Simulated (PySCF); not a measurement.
# GeH6S2Si: core binding energies at several levels of theory

How much do the core binding energies of GeH6S2Si (`[SiH3][S][GeH2][SH]`) depend on the level of theory, and what does each level cost?

Programs: PySCF 2.14.0, with density-fitted response routines of our own. Each step states its level of theory. These are calculated values for one molecule in the gas phase, unless marked as measured. Atoms count from 0, in the outputs and in this text.

**1. The molecule as given**

10 atoms, charge 0, multiplicity 1; geometry from: GFN2-xTB. The atoms were then displaced at random by about 0.01 Å, so the start is not that level's minimum.

Bonds of the start (Å): Si0–S1 2.13, S1–Ge2 2.20, Ge2–S3 2.25, Si0–H4 1.47, Si0–H5 1.47, Si0–H6 1.45, Ge2–H7 1.50, Ge2–H8 1.53, S3–H9 1.34.

**2. Geometry optimisation at PBE0-D3(BJ)/def2-SVP**

The job: settings as JSON, then the geometry in Å.

```
{"job": {"xc": "PBE0", "basis": "def2-SVP", "d3": "d3bj", "grid": 1, "shake": 0.01, "kind": "geom"}, "charge": 0, "multiplicity": 1}
Si    -1.788500     0.638260    -0.120540
S     -0.629770    -0.443050     1.302450
Ge     1.086030    -1.013220     0.041230
S      2.420590     0.717750    -0.484590
H     -2.956770     1.037210     0.671880
H     -1.031560     1.807610    -0.596890
H     -2.124200    -0.249030    -1.218150
H      0.700850    -1.631200    -1.269710
H      1.888140    -2.024060     0.871640
H      2.485610     1.138800     0.781620
```

Started as:

```console
$ OMP_NUM_THREADS=1 python probes_run.py task.json out
```

One launch serves the whole session: the jobs run in the order shown.

The log of the run:

```text
step   0  E = -3165.29005927  max force = 0.015951
step   1  E = -3165.29311765  max force = 0.004727
step   2  E = -3165.29339535  max force = 0.000928
step   3  E = -3165.29343473  max force = 0.000571
step   4  E = -3165.29347915  max force = 0.000653
step   5  E = -3165.29355277  max force = 0.001369
step   6  E = -3165.29371039  max force = 0.001874
step   7  E = -3165.29359206  max force = 0.002710
step   8  E = -3165.29405373  max force = 0.001527
step   9  E = -3165.29413222  max force = 0.000972
step  10  E = -3165.29419620  max force = 0.000549
step  11  E = -3165.29426599  max force = 0.000834
step  12  E = -3165.29428575  max force = 0.000536
step  13  E = -3165.29428978  max force = 0.000148
optimisation converged
```

It took 2.4 min on 1 thread of Arm Neoverse N1, shared host; peak memory 0.5 GiB.

Step by step: (the energy doesn't fall at every step)

| step | energy from step 0 (eV) | largest force component (eV/Å) |
| --- | --- | --- |
| 0 | 0.0000 | 0.8202 |
| 1 | -0.0832 | 0.2431 |
| 2 | -0.0908 | 0.0477 |
| 3 | -0.0919 | 0.0294 |
| 4 | -0.0931 | 0.0336 |
| 5 | -0.0951 | 0.0704 |
| 6 | -0.0994 | 0.0964 |
| 7 | -0.0961 | 0.1394 |
| 8 | -0.1087 | 0.0785 |
| 9 | -0.1108 | 0.0500 |
| 10 | -0.1126 | 0.0282 |
| 11 | -0.1145 | 0.0429 |
| 12 | -0.1150 | 0.0276 |
| 13 | -0.1151 | 0.0076 |

Distances of close pairs at the start and the end, largest changes first:

| bond | before (Å) | after (Å) | change (Å) |
| --- | --- | --- | --- |
| Si0–H6 | 1.451 | 1.493 | +0.042 |
| Ge2–H7 | 1.500 | 1.536 | +0.036 |
| Si0–S1 | 2.130 | 2.156 | +0.026 |
| Si0–H4 | 1.467 | 1.491 | +0.024 |
| S1–Ge2 | 2.204 | 2.227 | +0.022 |
| Ge2–S3 | 2.248 | 2.226 | -0.022 |
| Si0–H5 | 1.472 | 1.490 | +0.018 |
| S3–H9 | 1.336 | 1.351 | +0.015 |

The final coordinates are the input of the step that follows.

| at the end point | value |
| --- | --- |
| point group (found at 0.08 Å tolerance) | C1 |
| rotational constants (GHz, main isotopes) | 2.800, 1.445, 1.049 |
| dipole moment (D) | 0.46 |

**3. Core holes by ΔSCF: SCAN, X2C**

The job: settings as JSON, then the geometry in Å.

```
{"job": {"kind": "xps"}, "charge": 0, "multiplicity": 1}
Si    -1.704864     0.554974    -0.047647
S     -0.650080    -0.776973     1.280051
Ge     1.198890    -1.056870     0.071576
S      1.940551     0.904302    -0.676211
H     -3.139571     0.441250     0.343280
H     -1.261913     1.968995     0.108156
H     -1.526544     0.123888    -1.465712
H      0.921104    -1.872688    -1.199812
H      2.207552    -1.741890     1.005916
H      2.067693     1.435336     0.559896
```

Level: delta-SCF UKS SCAN, pcX-2 on the ionised atom, pcseg-1 elsewhere, spin-free X2C.

The log of the run:

```text
ground state, core basis on atom 0 (Si), 153 functions
  cycle   1  E = -3186.06810923  |g| = 3.66e-01
  cycle   2  E = -3186.01533984  |g| = 5.34e-01
  cycle   3  E = -3186.10743015  |g| = 5.87e-02
  cycle   4  E = -3186.10846687  |g| = 2.98e-02
  cycle   5  E = -3186.10876426  |g| = 7.93e-03
  cycle   6  E = -3186.10878506  |g| = 3.07e-03
  cycle   7  E = -3186.10878621  |g| = 8.00e-04
  cycle   8  E = -3186.10878501  |g| = 1.76e-04
  E(ground) = -3186.25692415 Eh
hole in Si 1s of atom 0
  cycle   1  E = -3117.15603979  |g| = 4.35e+00
  cycle   2  E = -3115.84724026  |g| = 2.50e+00
  cycle   3  E = -3111.70895268  |g| = 2.23e+00
  cycle   4  E = -3118.11041917  |g| = 3.88e-01
  cycle   5  E = -3118.13762122  |g| = 3.51e-01
  cycle   6  E = -3118.21183916  |g| = 1.10e-01
  cycle   7  E = -3118.22073381  |g| = 3.29e-02
  cycle   8  E = -3118.22141711  |g| = 1.36e-02
  cycle   9  E = -3118.22152109  |g| = 4.87e-03
  cycle  10  E = -3118.22154113  |g| = 1.38e-03
  cycle  11  E = -3118.22154274  |g| = 3.27e-04
  E(ion) = -3118.37880821 Eh   <S^2> = 0.7528   hole on atom = 1.000   binding energy = 1847.058 eV
hole in Si 2p of atom 0
  cycle   1  E = -3181.81539618  |g| = 1.23e+00
  cycle   2  E = -3180.64810304  |g| = 1.58e+00
  cycle   3  E = -3181.91442848  |g| = 5.24e-01
  cycle   4  E = -3182.13423538  |g| = 1.39e-01
  cycle   5  E = -3182.13858943  |g| = 1.07e-01
  cycle   6  E = -3182.14590102  |g| = 3.39e-02
  cycle   7  E = -3182.14674762  |g| = 5.58e-03
  cycle   8  E = -3182.14676510  |g| = 2.82e-03
  cycle   9  E = -3182.14676753  |g| = 7.50e-04
  cycle  10  E = -3182.14677061  |g| = 2.60e-04
  E(ion) = -3182.30729981 Eh   <S^2> = 0.7526   hole on atom = 1.002   binding energy = 107.475 eV
  2p3/2 = 107.229 eV   2p1/2 = 107.853 eV
ground state, core basis on atom 1 (S), 153 functions
  cycle   1  E = -3186.16045815  |g| = 4.05e-01
  cycle   2  E = -3186.16015995  |g| = 4.95e-02
  cycle   3  E = -3186.15893028  |g| = 7.98e-02
  cycle   4  E = -3186.16094565  |g| = 7.47e-03
  cycle   5  E = -3186.16095330  |g| = 3.65e-03
  cycle   6  E = -3186.16095768  |g| = 3.81e-04
  E(ground) = -3186.33665518 Eh
hole in S 1s of atom 1
  cycle   1  E = -3093.92332568  |g| = 5.08e+00
  cycle   2  E = -3093.35456489  |g| = 2.46e+00
  cycle   3  E = -3090.03964214  |g| = 2.15e+00
  cycle   4  E = -3095.01768379  |g| = 4.24e-01
  cycle   5  E = -3095.14261825  |g| = 1.72e-01
  cycle   6  E = -3095.15754282  |g| = 9.32e-02
  cycle   7  E = -3095.16232972  |g| = 2.72e-02
  cycle   8  E = -3095.16271354  |g| = 1.33e-02
  cycle   9  E = -3095.16281850  |g| = 1.86e-03
  cycle  10  E = -3095.16282078  |g| = 5.11e-04
  cycle  11  E = -3095.16282153  |g| = 1.75e-04
  E(ion) = -3095.32971672 Eh   <S^2> = 0.7513   hole on atom = 1.000   binding energy = 2476.425 eV
hole in S 2p of atom 1
  cycle   1  E = -3179.48178694  |g| = 1.53e+00
  cycle   2  E = -3178.77138443  |g| = 1.60e+00
  cycle   3  E = -3179.70320967  |g| = 5.60e-01
  cycle   4  E = -3179.91872811  |g| = 1.96e-01
  cycle   5  E = -3179.93940598  |g| = 8.80e-02
  cycle   6  E = -3179.94431142  |g| = 1.98e-02
  cycle   7  E = -3179.94452992  |g| = 9.04e-03
  cycle   8  E = -3179.94457936  |g| = 1.15e-03
  cycle   9  E = -3179.94458253  |g| = 5.25e-04
  cycle  10  E = -3179.94458161  |g| = 1.69e-04
  E(ion) = -3180.12713355 Eh   <S^2> = 0.7534   hole on atom = 1.001   binding energy = 168.970 eV
  2p3/2 = 168.684 eV   2p1/2 = 169.921 eV
ground state, core basis on atom 3 (S), 153 functions
  cycle   1  E = -3186.16064380  |g| = 4.06e-01
  cycle   2  E = -3186.15998080  |g| = 5.86e-02
  cycle   3  E = -3186.15761611  |g| = 1.01e-01
  cycle   4  E = -3186.16116573  |g| = 5.80e-03
  cycle   5  E = -3186.16117318  |g| = 2.78e-03
  cycle   6  E = -3186.16117127  |g| = 3.85e-04
  E(ground) = -3186.33669859 Eh
hole in S 1s of atom 3
  cycle   1  E = -3093.91119142  |g| = 5.08e+00
  cycle   2  E = -3092.21302916  |g| = 2.60e+00
  cycle   3  E = -3084.23859842  |g| = 2.77e+00
  cycle   4  E = -3095.09106964  |g| = 2.64e-01
  cycle   5  E = -3095.05806826  |g| = 3.41e-01
  cycle   6  E = -3095.13316697  |g| = 6.29e-02
  cycle   7  E = -3095.13555305  |g| = 2.23e-02
  cycle   8  E = -3095.13589099  |g| = 4.36e-03
  cycle   9  E = -3095.13590316  |g| = 1.29e-03
  cycle  10  E = -3095.13590478  |g| = 3.47e-04
  E(ion) = -3095.30379996 Eh   <S^2> = 0.7514   hole on atom = 1.000   binding energy = 2477.131 eV
hole in S 2p of atom 3
  cycle   1  E = -3179.47151209  |g| = 1.52e+00
  cycle   2  E = -3177.53862929  |g| = 1.83e+00
  cycle   3  E = -3179.23944763  |g| = 9.18e-01
  cycle   4  E = -3179.90396108  |g| = 1.41e-01
  cycle   5  E = -3179.91409641  |g| = 9.63e-02
  cycle   6  E = -3179.91988785  |g| = 3.19e-02
  cycle   7  E = -3179.92041020  |g| = 1.26e-02
  cycle   8  E = -3179.92051718  |g| = 3.75e-03
  cycle   9  E = -3179.92052501  |g| = 1.06e-03
  cycle  10  E = -3179.92052738  |g| = 4.81e-04
  E(ion) = -3180.10447111 Eh   <S^2> = 0.7532   hole on atom = 1.001   binding energy = 169.588 eV
  2p3/2 = 169.342 eV   2p1/2 = 170.588 eV
```

Run time: 51 s. Hardware: 1 thread of Arm Neoverse N1, shared host; peak memory 0.52 GiB.

The holes in one table. −ε is the ground-state orbital energy:

| hole | stands for | environment | ΔSCF (eV; 2p as the shell's mean) | −ε (eV) | ⟨S²⟩ |
| --- | --- | --- | --- | --- | --- |
| Si1s on Si0 | Si0 | silicon bonded to S, 3 H | 1847.06 | 1794.1 | 0.753 |
| Si2p on Si0 | Si0 | silicon bonded to S, 3 H | 107.44 | 96.9 | 0.753 |
| S1s on S1 | S1 | sulfur bonded to Ge, Si | 2476.42 | 2414.9 | 0.751 |
| S2p on S1 | S1 | sulfur bonded to Ge, Si | 169.10 | 158.0 | 0.753 |
| S1s on S3 | S3 | sulfur bonded to Ge, H | 2477.13 | 2415.3 | 0.751 |
| S2p on S3 | S3 | sulfur bonded to Ge, H | 169.76 | 158.4 | 0.753 |

With the spin-orbit splitting: Si0 2p3/2 107.23, 2p1/2 107.85 eV; S1 2p3/2 168.68, 2p1/2 169.92 eV; S3 2p3/2 169.34, 2p1/2 170.59 eV. The table gives each 2p level as the mean over the whole 2p shell (two parts 2p3/2, one part 2p1/2), which differs a little from the single hole in the log.

**4. X-ray photoelectron lines: B3LYP, X2C**

The job, as its differences from that of step 3:

```diff
@@ -1,2 +1,2 @@
-{"job": {"kind": "xps"}, "charge": 0, "multiplicity": 1}
+{"job": {"kind": "xps", "xc": "B3LYP"}, "charge": 0, "multiplicity": 1}
 Si    -1.704864     0.554974    -0.047647
```

Method: delta-SCF UKS B3LYP, pcX-2 on the ionised atom, pcseg-1 elsewhere, spin-free X2C.

The log of the run:

```text
ground state, core basis on atom 0 (Si), 153 functions
  cycle   1  E = -3186.15104118  |g| = 3.36e-01
  cycle   2  E = -3186.12945491  |g| = 4.19e-01
  cycle   3  E = -3186.18811384  |g| = 3.49e-02
  cycle   4  E = -3186.18845704  |g| = 1.71e-02
  cycle   5  E = -3186.18855587  |g| = 3.42e-03
  cycle   6  E = -3186.18855949  |g| = 1.12e-03
  cycle   7  E = -3186.18855812  |g| = 2.47e-04
  E(ground) = -3186.19192419 Eh
hole in Si 1s of atom 0
  cycle   1  E = -3117.27561872  |g| = 4.39e+00
  cycle   2  E = -3117.18897829  |g| = 2.19e+00
  cycle   3  E = -3117.89096859  |g| = 8.18e-01
  cycle   4  E = -3118.29851655  |g| = 3.02e-01
  cycle   5  E = -3118.35580736  |g| = 8.74e-02
  cycle   6  E = -3118.36038235  |g| = 3.85e-02
  cycle   7  E = -3118.36144281  |g| = 6.50e-03
  cycle   8  E = -3118.36146992  |g| = 1.06e-03
  cycle   9  E = -3118.36146816  |g| = 4.58e-04
  E(ion) = -3118.36483359 Eh   <S^2> = 0.7520   hole on atom = 1.000   binding energy = 1845.669 eV
hole in Si 2p of atom 0
  cycle   1  E = -3181.90459580  |g| = 1.23e+00
  cycle   2  E = -3181.68921296  |g| = 1.15e+00
  cycle   3  E = -3182.18254262  |g| = 2.79e-01
  cycle   4  E = -3182.23563106  |g| = 8.92e-02
  cycle   5  E = -3182.24016757  |g| = 3.74e-02
  cycle   6  E = -3182.24121475  |g| = 7.78e-03
  cycle   7  E = -3182.24125296  |g| = 1.32e-03
  cycle   8  E = -3182.24125575  |g| = 7.89e-04
  cycle   9  E = -3182.24125586  |g| = 1.80e-04
  E(ion) = -3182.24464131 Eh   <S^2> = 0.7531   hole on atom = 1.002   binding energy = 107.411 eV
  2p3/2 = 107.162 eV   2p1/2 = 107.783 eV
ground state, core basis on atom 1 (S), 153 functions
  cycle   1  E = -3186.25592322  |g| = 2.22e-01
  cycle   2  E = -3186.25601553  |g| = 3.75e-02
  cycle   3  E = -3186.25604039  |g| = 2.66e-02
  cycle   4  E = -3186.25620771  |g| = 5.08e-03
  cycle   5  E = -3186.25621543  |g| = 1.48e-03
  cycle   6  E = -3186.25621740  |g| = 1.03e-04
  E(ground) = -3186.25943056 Eh
hole in S 1s of atom 1
  cycle   1  E = -3094.10267750  |g| = 5.14e+00
  cycle   2  E = -3094.19507946  |g| = 2.28e+00
  cycle   3  E = -3094.60191625  |g| = 1.10e+00
  cycle   4  E = -3095.25280697  |g| = 3.36e-01
  cycle   5  E = -3095.32334919  |g| = 9.67e-02
  cycle   6  E = -3095.32903756  |g| = 3.73e-02
  cycle   7  E = -3095.32994349  |g| = 9.19e-03
  cycle   8  E = -3095.32999136  |g| = 8.79e-04
  cycle   9  E = -3095.32999289  |g| = 2.74e-04
  E(ion) = -3095.33318683 Eh   <S^2> = 0.7516   hole on atom = 1.000   binding energy = 2474.229 eV
hole in S 2p of atom 1
  cycle   1  E = -3179.60763752  |g| = 1.53e+00
  cycle   2  E = -3179.39078338  |g| = 1.35e+00
  cycle   3  E = -3179.98654479  |g| = 3.11e-01
  cycle   4  E = -3180.04396519  |g| = 1.42e-01
  cycle   5  E = -3180.05763553  |g| = 4.40e-02
  cycle   6  E = -3180.05885945  |g| = 4.50e-03
  cycle   7  E = -3180.05887089  |g| = 2.27e-03
  cycle   8  E = -3180.05887372  |g| = 2.21e-04
  E(ion) = -3180.06211169 Eh   <S^2> = 0.7520   hole on atom = 1.001   binding energy = 168.638 eV
  2p3/2 = 168.319 eV   2p1/2 = 169.545 eV
ground state, core basis on atom 3 (S), 153 functions
  cycle   1  E = -3186.25613058  |g| = 2.23e-01
  cycle   2  E = -3186.25626615  |g| = 3.66e-02
  cycle   3  E = -3186.25629139  |g| = 2.21e-02
  cycle   4  E = -3186.25637685  |g| = 5.95e-03
  cycle   5  E = -3186.25639186  |g| = 1.11e-03
  cycle   6  E = -3186.25638970  |g| = 1.26e-04
  E(ground) = -3186.25975944 Eh
hole in S 1s of atom 3
  cycle   1  E = -3094.08965958  |g| = 5.14e+00
  cycle   2  E = -3092.67190582  |g| = 2.55e+00
  cycle   3  E = -3085.91382723  |g| = 2.61e+00
  cycle   4  E = -3095.26815714  |g| = 2.19e-01
  cycle   5  E = -3095.27139201  |g| = 2.15e-01
  cycle   6  E = -3095.30083533  |g| = 4.43e-02
  cycle   7  E = -3095.30208421  |g| = 1.18e-02
  cycle   8  E = -3095.30216643  |g| = 2.26e-03
  cycle   9  E = -3095.30217044  |g| = 6.20e-04
  cycle  10  E = -3095.30216951  |g| = 1.80e-04
  E(ion) = -3095.30557101 Eh   <S^2> = 0.7516   hole on atom = 1.000   binding energy = 2474.990 eV
hole in S 2p of atom 3
  cycle   1  E = -3179.59601416  |g| = 1.52e+00
  cycle   2  E = -3177.91246897  |g| = 1.73e+00
  cycle   3  E = -3179.53837061  |g| = 7.79e-01
  cycle   4  E = -3180.02041295  |g| = 1.15e-01
  cycle   5  E = -3180.03142525  |g| = 6.22e-02
  cycle   6  E = -3180.03401505  |g| = 1.55e-02
  cycle   7  E = -3180.03414784  |g| = 3.66e-03
  cycle   8  E = -3180.03415340  |g| = 1.48e-03
  cycle   9  E = -3180.03415396  |g| = 3.49e-04
  E(ion) = -3180.03750986 Eh   <S^2> = 0.7519   hole on atom = 1.001   binding energy = 169.316 eV
  2p3/2 = 169.022 eV   2p1/2 = 170.252 eV
```

It took 85 s on 1 thread of Arm Neoverse N1, shared host; peak memory 0.69 GiB.

Binding energies by hole, beside the orbital energy of the ground state; the difference holds orbital relaxation and, for a density functional, its self-interaction error:

| hole | stands for | environment | ΔSCF (eV; 2p as the shell's mean) | −ε (eV) | ⟨S²⟩ |
| --- | --- | --- | --- | --- | --- |
| Si1s on Si0 | Si0 | silicon bonded to S, 3 H | 1845.67 | 1803.6 | 0.752 |
| Si2p on Si0 | Si0 | silicon bonded to S, 3 H | 107.37 | 99.4 | 0.753 |
| S1s on S1 | S1 | sulfur bonded to Ge, Si | 2474.23 | 2425.0 | 0.752 |
| S2p on S1 | S1 | sulfur bonded to Ge, Si | 168.73 | 160.2 | 0.752 |
| S1s on S3 | S3 | sulfur bonded to Ge, H | 2474.99 | 2425.4 | 0.752 |
| S2p on S3 | S3 | sulfur bonded to Ge, H | 169.43 | 160.6 | 0.752 |

With the spin-orbit splitting: Si0 2p3/2 107.16, 2p1/2 107.78 eV; S1 2p3/2 168.32, 2p1/2 169.54 eV; S3 2p3/2 169.02, 2p1/2 170.25 eV. The table gives each 2p level as the mean over the whole 2p shell (two parts 2p3/2, one part 2p1/2), which differs a little from the single hole in the log.

**5. Core-electron binding energies: PBE0, X2C**

The job, as its differences from that of step 4:

```diff
@@ -1,2 +1,2 @@
-{"job": {"kind": "xps", "xc": "B3LYP"}, "charge": 0, "multiplicity": 1}
+{"job": {"kind": "xps", "xc": "PBE0"}, "charge": 0, "multiplicity": 1}
 Si    -1.704864     0.554974    -0.047647
```

With the program's defaults for keys left out, this is: delta-SCF UKS PBE0, pcX-2 on the ionised atom, pcseg-1 elsewhere, spin-free X2C.

The log of the run:

```text
ground state, core basis on atom 0 (Si), 153 functions
  cycle   1  E = -3185.37259666  |g| = 3.15e-01
  cycle   2  E = -3185.36229832  |g| = 3.60e-01
  cycle   3  E = -3185.40541671  |g| = 3.00e-02
  cycle   4  E = -3185.40566595  |g| = 1.44e-02
  cycle   5  E = -3185.40573272  |g| = 2.48e-03
  cycle   6  E = -3185.40573785  |g| = 8.33e-04
  cycle   7  E = -3185.40573680  |g| = 2.08e-04
  E(ground) = -3185.40822705 Eh
hole in Si 1s of atom 0
  cycle   1  E = -3116.52350771  |g| = 4.38e+00
  cycle   2  E = -3116.73666554  |g| = 1.99e+00
  cycle   3  E = -3117.29665056  |g| = 6.86e-01
  cycle   4  E = -3117.56072558  |g| = 2.62e-01
  cycle   5  E = -3117.60516646  |g| = 7.03e-02
  cycle   6  E = -3117.60840554  |g| = 2.51e-02
  cycle   7  E = -3117.60885220  |g| = 3.88e-03
  cycle   8  E = -3117.60886127  |g| = 7.72e-04
  cycle   9  E = -3117.60886227  |g| = 3.50e-04
  E(ion) = -3117.61135419 Eh   <S^2> = 0.7521   hole on atom = 1.000   binding energy = 1844.847 eV
hole in Si 2p of atom 0
  cycle   1  E = -3181.13435547  |g| = 1.22e+00
  cycle   2  E = -3181.04264895  |g| = 1.03e+00
  cycle   3  E = -3181.42517082  |g| = 2.47e-01
  cycle   4  E = -3181.46578277  |g| = 7.55e-02
  cycle   5  E = -3181.46915810  |g| = 3.07e-02
  cycle   6  E = -3181.46986587  |g| = 5.12e-03
  cycle   7  E = -3181.46988305  |g| = 9.70e-04
  cycle   8  E = -3181.46988521  |g| = 6.07e-04
  cycle   9  E = -3181.46988550  |g| = 1.94e-04
  E(ion) = -3181.47239290 Eh   <S^2> = 0.7538   hole on atom = 1.002   binding energy = 107.100 eV
  2p3/2 = 106.853 eV   2p1/2 = 107.470 eV
ground state, core basis on atom 1 (S), 153 functions
  cycle   1  E = -3185.47489598  |g| = 2.76e-01
  cycle   2  E = -3185.47498208  |g| = 2.83e-02
  cycle   3  E = -3185.47498361  |g| = 2.09e-02
  cycle   4  E = -3185.47508689  |g| = 3.59e-03
  cycle   5  E = -3185.47509036  |g| = 8.74e-04
  cycle   6  E = -3185.47508967  |g| = 7.27e-05
  E(ground) = -3185.47755505 Eh
hole in S 1s of atom 1
  cycle   1  E = -3093.34150284  |g| = 5.14e+00
  cycle   2  E = -3093.63848861  |g| = 2.12e+00
  cycle   3  E = -3094.09151573  |g| = 9.00e-01
  cycle   4  E = -3094.51404303  |g| = 2.84e-01
  cycle   5  E = -3094.56509607  |g| = 7.72e-02
  cycle   6  E = -3094.56886866  |g| = 2.45e-02
  cycle   7  E = -3094.56925848  |g| = 6.32e-03
  cycle   8  E = -3094.56928208  |g| = 6.14e-04
  cycle   9  E = -3094.56928170  |g| = 1.90e-04
  E(ion) = -3094.57168536 Eh   <S^2> = 0.7517   hole on atom = 1.000   binding energy = 2473.675 eV
hole in S 2p of atom 1
  cycle   1  E = -3178.83076449  |g| = 1.52e+00
  cycle   2  E = -3178.73926298  |g| = 1.23e+00
  cycle   3  E = -3179.23279331  |g| = 2.58e-01
  cycle   4  E = -3179.27238833  |g| = 1.15e-01
  cycle   5  E = -3179.28136787  |g| = 3.34e-02
  cycle   6  E = -3179.28207300  |g| = 3.39e-03
  cycle   7  E = -3179.28207939  |g| = 1.60e-03
  cycle   8  E = -3179.28208097  |g| = 1.77e-04
  E(ion) = -3179.28452536 Eh   <S^2> = 0.7523   hole on atom = 1.001   binding energy = 168.521 eV
  2p3/2 = 168.202 eV   2p1/2 = 169.424 eV
ground state, core basis on atom 3 (S), 153 functions
  cycle   1  E = -3185.47450054  |g| = 2.77e-01
  cycle   2  E = -3185.47458707  |g| = 3.06e-02
  cycle   3  E = -3185.47457180  |g| = 2.38e-02
  cycle   4  E = -3185.47471693  |g| = 5.45e-03
  cycle   5  E = -3185.47473034  |g| = 7.84e-04
  cycle   6  E = -3185.47472820  |g| = 8.61e-05
  E(ground) = -3185.47735389 Eh
hole in S 1s of atom 3
  cycle   1  E = -3093.33019771  |g| = 5.13e+00
  cycle   2  E = -3092.10811256  |g| = 2.42e+00
  cycle   3  E = -3085.71480459  |g| = 2.57e+00
  cycle   4  E = -3094.51480238  |g| = 2.03e-01
  cycle   5  E = -3094.51923230  |g| = 1.92e-01
  cycle   6  E = -3094.54234152  |g| = 3.42e-02
  cycle   7  E = -3094.54310767  |g| = 9.11e-03
  cycle   8  E = -3094.54315426  |g| = 1.92e-03
  cycle   9  E = -3094.54315625  |g| = 5.02e-04
  cycle  10  E = -3094.54315645  |g| = 1.74e-04
  E(ion) = -3094.54583041 Eh   <S^2> = 0.7516   hole on atom = 1.000   binding energy = 2474.373 eV
hole in S 2p of atom 3
  cycle   1  E = -3178.82044515  |g| = 1.52e+00
  cycle   2  E = -3178.31418079  |g| = 1.41e+00
  cycle   3  E = -3179.08788015  |g| = 4.58e-01
  cycle   4  E = -3179.24816838  |g| = 1.20e-01
  cycle   5  E = -3179.25688365  |g| = 5.12e-02
  cycle   6  E = -3179.25852704  |g| = 1.20e-02
  cycle   7  E = -3179.25861843  |g| = 4.00e-03
  cycle   8  E = -3179.25863100  |g| = 1.05e-03
  cycle   9  E = -3179.25863154  |g| = 4.16e-04
  E(ion) = -3179.26125938 Eh   <S^2> = 0.7521   hole on atom = 1.001   binding energy = 169.149 eV
  2p3/2 = 168.851 eV   2p1/2 = 170.077 eV
```

Run time: 86 s. Hardware: 1 thread of Arm Neoverse N1, shared host; peak memory 0.6 GiB.

Binding energies by hole, beside the orbital energy of the ground state; the difference holds orbital relaxation and, for a density functional, its self-interaction error:

| hole | stands for | environment | ΔSCF (eV; 2p as the shell's mean) | −ε (eV) | ⟨S²⟩ |
| --- | --- | --- | --- | --- | --- |
| Si1s on Si0 | Si0 | silicon bonded to S, 3 H | 1844.85 | 1807.3 | 0.752 |
| Si2p on Si0 | Si0 | silicon bonded to S, 3 H | 107.06 | 100.2 | 0.754 |
| S1s on S1 | S1 | sulfur bonded to Ge, Si | 2473.67 | 2429.8 | 0.752 |
| S2p on S1 | S1 | sulfur bonded to Ge, Si | 168.61 | 161.5 | 0.752 |
| S1s on S3 | S3 | sulfur bonded to Ge, H | 2474.37 | 2430.1 | 0.752 |
| S2p on S3 | S3 | sulfur bonded to Ge, H | 169.26 | 161.8 | 0.752 |

With the spin-orbit splitting: Si0 2p3/2 106.85, 2p1/2 107.47 eV; S1 2p3/2 168.20, 2p1/2 169.42 eV; S3 2p3/2 168.85, 2p1/2 170.08 eV. The table gives each 2p level as the mean over the whole 2p shell (two parts 2p3/2, one part 2p1/2), which differs a little from the single hole in the log.

(Part 1 of 3 ends here.)
